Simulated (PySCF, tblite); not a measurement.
# C₁₆H₂₆: electronic excitations, NMR shifts

Wanted: electronic excitations, NMR shifts for C₁₆H₂₆.

Programs: tblite 0.8.0 and PySCF 2.14.0, with routines of our own; each step states its level. All values are computed. Atoms count from 0.

## Step 1: The starting structure

42 atoms, charge 0, multiplicity 1; geometry from: force field, distance geometry or constructed start.

## Step 2: Optimising the geometry with GFN2-xTB

The job: settings as JSON, then the geometry in Å.

```
{"job": {"kind": "relax", "xc": "GFN2-xTB", "basis": "xTB"}, "charge": 0, "multiplicity": 1}
C      0.635600     1.818900    -0.251600
C     -0.633900     2.551600     0.243100
C     -1.886900     1.818400    -0.249000
C     -1.892800     0.368500     0.243800
C     -0.631700    -0.365300    -0.246600
C      0.627400     0.363600     0.247400
C      1.892200    -0.362400    -0.253300
C     -0.627300    -1.818000     0.251500
C      0.633400    -2.551100    -0.250400
C      1.889300    -1.821500     0.251600
C      3.151500     1.819500    -0.252100
C      1.889600     2.547000     0.250000
C      3.150200     0.364800     0.255000
C     -3.151400    -0.364700    -0.252700
C     -3.155800    -1.815600     0.250200
C     -1.894000    -2.548400    -0.243700
H      0.631100     1.822600    -1.339100
H     -0.631800     2.545600     1.339000
H     -0.631300     3.579300    -0.108600
H     -1.889300     1.821600    -1.337300
H     -2.785100     2.338700     0.112600
H     -1.893000     0.365600     1.339800
H     -0.627300    -0.359500    -1.333400
H      0.626500     0.359800     1.338500
H      1.892600    -0.361500    -1.339100
H     -0.636800    -1.821600     1.342500
H      0.631400    -2.546700    -1.340700
H      0.630100    -3.576900     0.112300
H      1.892700    -1.820300     1.338000
H      2.783900    -2.334500    -0.107700
H      3.157200     1.821300    -1.341100
H      4.042300     2.336200     0.111300
H      1.891100     2.549100     1.338100
H      1.894200     3.576200    -0.107400
H      3.154800     0.365900     1.336700
H      4.044700    -0.147900    -0.114000
H     -3.154400    -0.364000    -1.344100
H     -4.043300     0.152600     0.108500
H     -3.152500    -1.824600     1.339900
H     -4.049000    -2.331500    -0.109900
H     -1.892200    -2.551300    -1.336200
H     -1.886200    -3.583100     0.114800
```

The run is started by

```console
$ OMP_NUM_THREADS=1 python large_run.py task.json out
```

This one command runs all jobs of the session in turn.

The log of the run:

```text
step      E/eV     max force
  0   -1295.85407    0.878
  1   -1295.90517    0.207
  2   -1295.91214    0.153
  3   -1295.92031    0.099
  4   -1295.92138    0.058
  5   -1295.92231    0.033
  6   -1295.92261    0.029
  7   -1295.92285    0.022
  8   -1295.92298    0.019
```

Step by step:

```csv
step,energy from step 0 (eV),largest force (eV/Å)
0,0.0000,0.8779
1,-0.0511,0.2067
2,-0.0581,0.1529
3,-0.0662,0.0987
4,-0.0673,0.0579
5,-0.0682,0.0324
6,-0.0685,0.0289
7,-0.0688,0.0211
8,-0.0689,0.0191
```

Distances of close pairs at the start and the end, largest changes first:

| bond | before (Å) | after (Å) | change (Å) |
| --- | --- | --- | --- |
| C0–C1 | 1.547 | 1.528 | -0.019 |
| C10–C11 | 1.541 | 1.524 | -0.016 |
| C6–C9 | 1.544 | 1.528 | -0.016 |
| C10–C12 | 1.541 | 1.525 | -0.016 |
| C14–C15 | 1.540 | 1.525 | -0.016 |
| C7–C15 | 1.544 | 1.529 | -0.015 |
| C7–C8 | 1.542 | 1.528 | -0.014 |
| C8–C9 | 1.537 | 1.524 | -0.013 |

The end geometry stands in the next job.

## Step 3: Electronic excitations: TDA CAM-B3LYP/6-31G*

The job: settings as JSON, then the geometry in Å.

```
{"job": {"kind": "uv", "basis": "6-31G*", "grid": 1, "kgrid": 0, "vcut": 1.5, "nstates": 6, "ntriplets": 2, "tda": true, "delta": [], "pop": true, "xc": "CAM-B3LYP"}, "charge": 0, "multiplicity": 1}
C      0.631347     1.819569    -0.240052
C     -0.629327     2.532494     0.246375
C     -1.878289     1.812029    -0.247273
C     -1.891521     0.363653     0.239185
C     -0.630463    -0.363506    -0.240394
C      0.630207     0.364308     0.240621
C      1.891118    -0.362434    -0.239742
C     -0.631631    -1.818820     0.240622
C      0.629357    -2.531788    -0.245479
C      1.878245    -1.810560     0.247207
C      3.142754     1.815035    -0.246832
C      1.892118     2.534475     0.245442
C      3.141021     0.372013     0.245013
C     -3.140636    -0.371077    -0.246408
C     -3.143123    -1.813653     0.246995
C     -1.892449    -2.534613    -0.244074
H      0.631114     1.822860    -1.336873
H     -0.630929     2.556750     1.339211
H     -0.630211     3.566102    -0.107431
H     -1.899423     1.826361    -1.340165
H     -2.772441     2.329837     0.107604
H     -1.895381     0.366130     1.335975
H     -0.631681    -0.365012    -1.337239
H      0.631520     0.365025     1.337367
H      1.893817    -0.364427    -1.336592
H     -0.631846    -1.822082     1.337498
H      0.630189    -2.556825    -1.338346
H      0.630248    -3.565202     0.109167
H      1.899318    -1.823990     1.340060
H      2.772415    -2.328318    -0.107514
H      3.163406     1.826801    -1.339578
H      4.036763     2.331542     0.109253
H      1.893767     2.556482     1.338343
H      1.891162     3.568298    -0.108019
H      3.162853     0.361923     1.337941
H      4.035336    -0.145518    -0.110137
H     -3.161084    -0.362520    -1.339254
H     -4.035320     0.146902     0.106767
H     -3.163596    -1.824742     1.339896
H     -4.037997    -2.329580    -0.108166
H     -1.894125    -2.560621    -1.337004
H     -1.890776    -3.567383     0.112650
```

Method: TDA CAM-B3LYP/6-31G*, vertical, gas phase, core orbitals frozen in the response, virtual orbitals cut by energy.

The log of the run:

```text
start: PBE on a coarse grid of 30948 points
cycle   1  E = -624.4293229347  dE =  1.663e+00  |g| = 9.434e-01  |ddm| = 5.774e+00
cycle   2  E = -624.0703602011  dE =  3.590e-01  |g| = 1.490e+00  |ddm| = 3.421e+00
cycle   3  E = -624.6854277757  dE = -6.151e-01  |g| = 1.533e-01  |ddm| = 2.317e+00
cycle   4  E = -624.6907779598  dE = -5.350e-03  |g| = 5.710e-02  |ddm| = 3.022e-01
cycle   5  E = -624.6915530602  dE = -7.751e-04  |g| = 1.293e-02  |ddm| = 7.542e-02
cycle   6  E = -624.6915955972  dE = -4.254e-05  |g| = 3.315e-03  |ddm| = 1.745e-02
final grid: 130515 points
cycle   7  E = -625.0249162118  dE = -9.596e-03  |g| = 2.998e-02  |ddm| = 3.379e-01
cycle   8  E = -625.0251897100  dE = -2.735e-04  |g| = 1.848e-02  |ddm| = 8.424e-02
cycle   9  E = -625.0252758570  dE = -8.615e-05  |g| = 5.434e-03  |ddm| = 2.532e-02
cycle  10  E = -625.0252834900  dE = -7.633e-06  |g| = 1.282e-03  |ddm| = 1.086e-02
cycle  11  E = -625.0252825779  dE =  9.121e-07  |g| = 1.096e-04  |ddm| = 1.394e-03
cycle  12  E = -625.0252837637  dE = -1.186e-06  |g| = 3.855e-05  |ddm| = 2.277e-04
converged SCF energy = -625.0252837637

Static polarisability (au): isotropic 150.923, principal 124.794 156.753 171.222

Singlet excitations
state   eV       nm        f      main configurations
  1   8.7439    141.8   0.02391   H->L 0.95
  2   8.7913    141.0   0.02151   H-1->L 0.95
  3   9.5909    129.3   0.00000   H->L+1 0.84
  4   9.6652    128.3   0.00797   H->L+2 0.85
  5   9.6769    128.1   0.00000   H-1->L+1 0.76
  6   9.7733    126.9   0.00367   H-1->L+2 0.49, H->L+3 0.30, H-2->L+1 0.14

Triplet excitations (Tamm-Dancoff, eV): 8.6210 8.6617
```

Wall time 81 s (1 thread of Arm Neoverse N1, shared host); peak memory 0.67 GiB.

The orbitals next to the gap, with their largest atomic shares:

```csv
orbital,eV,atoms
HOMO−4,-10.16,"C8 7 %, C9 7 %, C1 7 %"
HOMO−3,-9.88,"C14 7 %, C10 7 %, C3 6 %"
HOMO−2,-9.46,"C10 8 %, C14 8 %, C2 7 %"
HOMO−1,-8.49,"C5 10 %, C4 10 %, C6 9 %"
HOMO,-8.40,"C4 11 %, C5 11 %, C15 6 %"
LUMO,3.32,"H23 8 %, H22 8 %, H24 6 %"
LUMO+1,3.98,
LUMO+2,4.05,"C12 5 %, C11 5 %, C15 5 %"
LUMO+3,4.26,"C2 7 %, C1 7 %, C8 7 %"
```

With each of the 6 states as a Gaussian band of 0.4 eV half-width at 1/e, the curve within the window shown has maxima at 141 nm (ε 1,800), 128 nm (ε 470) L/(mol cm). Beyond the last state computed it falls off for lack of states. The curve at chosen wavelengths:

```tsv
nm	ε (L/mol/cm)
123	199
124	276
125	353
126	417
128	473
129	463
130	440
131	421
132	425
133	471
135	728
136	934
137	1168
138	1404
139	1610
140	1759
142	1816
143	1721
144	1560
145	1355
146	1130
147	907
149	522
150	376
151	262
152	177
```

Further results of this job:

```csv
property,computed
dipole moment (D),0.00
polarisability (Å³),22.36
HOMO–LUMO gap (eV),11.73
−ε(HOMO) (eV),8.40
```

## Step 4: NMR shifts: GIAO KT3/pcSseg-1

The job, as its differences from that of step 3:

```diff
@@ -1,2 +1,2 @@
-{"job": {"kind": "uv", "basis": "6-31G*", "grid": 1, "kgrid": 0, "vcut": 1.5, "nstates": 6, "ntriplets": 2, "tda": true, "delta": [], "pop": true, "xc": "CAM-B3LYP"}, "charge": 0, "multiplicity": 1}
+{"job": {"kind": "nmr", "xc": "KT3", "basis": "pcSseg-1", "pop": false}, "charge": 0, "multiplicity": 1}
 C      0.631347     1.819569    -0.240052
```

With the program's defaults for keys left out, this is: GIAO KT3/pcSseg-1 NMR shielding, non-relativistic, gas phase.

The log of the run:

```text
start: PBE on a coarse grid of 30948 points
cycle   1  E = -624.0663132712  dE =  1.624e+00  |g| = 9.263e-01  |ddm| = 6.054e+00
cycle   2  E = -623.6616891849  dE =  4.046e-01  |g| = 1.541e+00  |ddm| = 2.875e+00
cycle   3  E = -624.3096323897  dE = -6.479e-01  |g| = 1.678e-01  |ddm| = 2.123e+00
cycle   4  E = -624.3156871584  dE = -6.055e-03  |g| = 6.375e-02  |ddm| = 3.396e-01
cycle   5  E = -624.3166308115  dE = -9.437e-04  |g| = 1.515e-02  |ddm| = 7.817e-02
cycle   6  E = -624.3166815610  dE = -5.075e-05  |g| = 3.720e-03  |ddm| = 1.822e-02
final grid: 275708 points
cycle   7  E = -635.6432746702  dE = -4.061e-02  |g| = 2.515e-02  |ddm| = 5.343e-01
cycle   8  E = -635.6434155784  dE = -1.409e-04  |g| = 1.776e-02  |ddm| = 7.039e-02
cycle   9  E = -635.6434658154  dE = -5.024e-05  |g| = 9.835e-03  |ddm| = 2.741e-02
cycle  10  E = -635.6434911266  dE = -2.531e-05  |g| = 9.567e-04  |ddm| = 1.421e-02
cycle  11  E = -635.6434902260  dE =  9.006e-07  |g| = 6.223e-04  |ddm| = 2.076e-03
cycle  12  E = -635.6434916853  dE = -1.459e-06  |g| = 8.230e-05  |ddm| = 7.329e-04
converged SCF energy = -635.6434916853

GIAO shielding tensors (ppm)
atom      isotropic    diamagn.    paramagn.     s11        s22        s33       span
  0 C      138.237     247.915    -109.678    130.089    134.503    150.120     20.032
  1 C      146.064     249.044    -102.979    138.494    139.912    159.787     21.293
  2 C      146.068     249.014    -102.946    138.510    139.919    159.774     21.264
  3 C      138.234     247.908    -109.673    130.072    134.519    150.112     20.040
  4 C      130.115     249.050    -118.935    120.852    123.859    145.634     24.782
  5 C      130.122     249.058    -118.936    120.807    123.905    145.654     24.848
  6 C      138.229     247.921    -109.692    130.120    134.482    150.086     19.966
  7 C      138.200     247.932    -109.732    130.107    134.451    150.042     19.934
  8 C      146.044     249.044    -103.000    138.460    139.903    159.770     21.309
  9 C      146.072     249.013    -102.942    138.509    139.927    159.779     21.269
 10 C      152.525     249.152     -96.627    149.623    151.800    156.152      6.528
 11 C      145.053     248.147    -103.094    137.831    138.971    158.359     20.528
 12 C      145.043     248.115    -103.071    137.802    138.981    158.347     20.545
 13 C      145.081     248.115    -103.034    137.861    139.001    158.381     20.520
 14 C      152.494     249.130     -96.636    149.592    151.751    156.141      6.549
 15 C      145.057     248.128    -103.071    137.806    138.987    158.379     20.573
 16 H       30.839      36.041      -5.202     28.116     30.938     33.463      5.347
 17 H       30.660      33.343      -2.683     27.073     29.862     35.045      7.972
 18 H       30.098      30.705      -0.606     24.876     29.245     36.174     11.298
 19 H       30.657      33.331      -2.674     27.066     29.856     35.048      7.982
 20 H       30.098      30.701      -0.604     24.880     29.239     36.175     11.295
 21 H       30.838      36.040      -5.202     28.113     30.937     33.464      5.351
 22 H       31.395      38.163      -6.768     30.679     31.242     32.263      1.584
 23 H       31.398      38.166      -6.768     30.681     31.244     32.268      1.587
 24 H       30.837      36.039      -5.202     28.115     30.934     33.463      5.347
 25 H       30.835      36.046      -5.211     28.112     30.933     33.460      5.348
 26 H       30.658      33.342      -2.684     27.070     29.861     35.043      7.973
 27 H       30.096      30.704      -0.608     24.875     29.243     36.169     11.294
 28 H       30.658      33.335      -2.677     27.068     29.860     35.046      7.978
 29 H       30.098      30.703      -0.605     24.877     29.244     36.174     11.298
 30 H       30.305      30.997      -0.692     27.136     27.937     35.842      8.706
 31 H       29.919      26.590       3.329     24.686     27.670     37.400     12.714
 32 H       30.750      32.280      -1.530     27.290     29.716     35.243      7.952
 33 H       30.089      29.672       0.418     25.104     29.199     35.965     10.861
 34 H       30.746      32.268      -1.521     27.279     29.715     35.245      7.965
 35 H       30.088      29.666       0.423     25.106     29.196     35.964     10.858
 36 H       30.749      32.275      -1.526     27.288     29.715     35.245      7.958
 37 H       30.093      29.671       0.422     25.107     29.202     35.970     10.863
 38 H       30.302      30.993      -0.691     27.133     27.935     35.837      8.704
 39 H       29.915      26.585       3.330     24.683     27.667     37.395     12.712
 40 H       30.745      32.266      -1.521     27.278     29.712     35.246      7.969
 41 H       30.088      29.665       0.423     25.110     29.192     35.964     10.854
```

Wall time 81 s (1 thread of Arm Neoverse N1, shared host); peak memory 0.63 GiB.

Shifts follow as δ = σ(reference) − σ, with reference shieldings (ppm) from runs at the same level and on the same kind of geometry: 1H TMS 31.76, 13C TMS 184.7. The references are single molecules in the gas phase. Atoms listed in one row are averaged.

```
             atoms                         environment  σ (ppm)  δ (ppm)
            C4, C5             carbon bonded to 3 C, H    130.1     54.6
    C0, C3, C6, C7             carbon bonded to 3 C, H    138.2     46.5
C11, C12, C13, C15           carbon bonded to 2 C, 2 H    145.1     39.7
    C1, C2, C8, C9           carbon bonded to 2 C, 2 H    146.1     38.7
          C10, C14           carbon bonded to 2 C, 2 H    152.5     32.2
          H31, H39  hydrogen on a carbon bonded to 2 C    29.92     1.84
H33, H35, H37, H41  hydrogen on a carbon bonded to 2 C    30.09     1.67
H18, H20, H27, H29  hydrogen on a carbon bonded to 2 C    30.10     1.66
          H30, H38  hydrogen on a carbon bonded to 2 C    30.30     1.46
H17, H19, H26, H28  hydrogen on a carbon bonded to 2 C    30.66     1.10
H32, H34, H36, H40  hydrogen on a carbon bonded to 2 C    30.75     1.01
H16, H21, H24, H25  hydrogen on a carbon bonded to 3 C    30.84     0.92
          H22, H23  hydrogen on a carbon bonded to 3 C    31.40     0.36
```

Ring of atoms C0, C1, C2, C3, C4, C5: NICS(0) -2.3, NICS(1) -2.5, NICS(1)zz 4.3 ppm.

Ring of atoms C0, C5, C6, C10, C11, C12: NICS(0) -2.2, NICS(1) -2.4, NICS(1)zz 4.0 ppm.

## Step 5: Results

| quantity | value |
| --- | --- |
| lowest singlet (CAM-B3LYP/6-31G*) | 8.74 eV (142 nm), f = 0.024 |
| lowest triplet | 8.62 eV |
| 13C shifts against TMS (KT3/pcSseg-1, means over atoms taken as alike) | 54.6, 46.5, 39.7, 38.7, 32.2 ppm |
| 1H shifts against TMS (KT3/pcSseg-1, means over atoms taken as alike) | 1.84, 1.67, 1.66, 1.46, 1.10, 1.01, 0.92, 0.36 ppm |

In words: The lowest singlet, at 8.74 eV, is HOMO→LUMO 0.95 and is weak. The lowest triplet lies 0.12 eV below the lowest singlet. States above −ε(HOMO) lie where TDDFT describes them poorly and they hang on the basis; the brightest is among them. The basis of CAM-B3LYP/6-31G* has no diffuse functions, so Rydberg states are missing and the high states are unreliable. At KT3/pcSseg-1: The largest span, 25 ppm, is at C4, C5, where the paramagnetic term is -119 ppm.
